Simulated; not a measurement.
# TiRuO4: what a guessed cell relaxes into

Where does this trial cell of TiRuO4 go when cell and atoms are let free?

Method: DFT PBE, scalar-relativistic, plane waves, PAW.

## (1) The structure to begin with

It takes space group Cmmm (No. 65, orthorhombic). The conventional cell has a = 6.393 Å, b = 6.393 Å, c = 3.126 Å, α = 90.00°, β = 90.00°, γ = 90.00°. Ti (site symmetry mmm) is surrounded by 6 O at 1.95 to 2.00 Å. Around Ru (site symmetry mmm) lie 6 O at 1.95 to 2.00 Å. O (site symmetry 2mm) is surrounded by 1 Ti at 1.95 Å and 2 Ru at 2.00 Å. O (site symmetry m2m) has 1 Ru at 1.95 Å and 2 Ti at 2.00 Å as nearest neighbours.

As a file:

```cif
data_structure
_symmetry_space_group_name_H-M 'Cmmm'
_symmetry_Int_Tables_number 65
_cell_length_a 6.3930
_cell_length_b 6.3930
_cell_length_c 3.1264
_cell_angle_alpha 90.000
_cell_angle_beta 90.000
_cell_angle_gamma 90.000
_cell_volume 127.78
loop_
_atom_site_label
_atom_site_type_symbol
_atom_site_symmetry_multiplicity
_atom_site_Wyckoff_symbol
_atom_site_fract_x
_atom_site_fract_y
_atom_site_fract_z
_atom_site_occupancy
Ti1 Ti 2 a 0.00000 0.00000 0.00000 1
Ru1 Ru 2 c 0.00000 0.50000 0.50000 1
O1 O 4 g 0.19420 0.50000 0.00000 1
O2 O 4 j 0.00000 0.19420 0.50000 1
```

The start is an ordering of an alloy on its end members' structure types: elements ordered on the sites of the RuO2 type, Ru/Ti on Ru (Cmmm, No. 65).

## (2) The guess as it stands, on a coarse mesh

Input file input.yaml:

```yaml
crystal:
  lattice:
    - [3.19648471, -3.19648471, 0.0]
    - [3.19648471, 3.19648471, 0.0]
    - [0.0, 0.0, 3.12638816]
  atoms:
    - { symbol: Ti, position: [0.0, 0.0, 0.0], spin: 1.0 }
    - { symbol: Ru, position: [0.5, 0.5, 0.5], spin: 1.0 }
    - { symbol: O, position: [0.69420001, 0.30579999, 0.0] }
    - { symbol: O, position: [0.19420001, 0.19420001, 0.5] }
    - { symbol: O, position: [0.30579999, 0.69420001, 0.0] }
    - { symbol: O, position: [0.80579999, 0.80579999, 0.5] }
basis:
  ecutwfc: 420
kpoints:
  mp_grid: { grid: [4, 4, 6] }
hamiltonian:
  xc: pbe
scf:
  occupations: { method: gaussian, width: 0.1 }
  lower_state_search: "off"
output:
  forces: true
  stress: true
  eigenvalues: true
  populations: true
magnetization:
  spin_polarized: true
```

The run is started by

```
$ dft run input.yaml --threads 1 --pin off --max-ram 2560MiB --backend cpu --events-out ev --progress --plain --runs-dir out
```

The session goes on with these runs: final relaxation.

**Question.** What will these runs give? Wanted: conventional cell; volume; energy over the elements; gap on the mesh; total moment.

**Answer**, as computed:

```
                                                              quantity                                                                      value
                                symmetry at the end (tolerance 0.05 Å)                                                  space group Cmmm (No. 65)
                                                     conventional cell  a = 6.546 Å, b = 6.661 Å, c = 2.969 Å, α = 90.00°, β = 90.00°, γ = 90.00°
                                                                volume                                                              10.79 Å³/atom
energy over the elements (uncorrected; H, N, O, F and Cl as molecules)                                                              -1.94 eV/atom
                                                       gap on the mesh                                                               none (metal)
                                                          total moment                                                               1.36 μB/cell
```

What this shows: The space group Cmmm (No. 65) is kept, and the volume per atom grows by 1.3 % from the first guess. It lies below the elements, which doesn't yet make it stable: competing phases were not computed in this session. No finished test with a distortion of lower symmetry is shown, so the end may be a saddle point. Other magnetic orders were not searched.

Wall-clock times with 6 atoms in the input, where recorded: PBE single point, 6 s; PBE cell relaxation, 5.5 min. They ran on one thread of Intel Xeon 6975P-C (Granite Rapids). The times give a sense of scale, and aren't a controlled comparison. The hosts were shared, and the program was a development build.
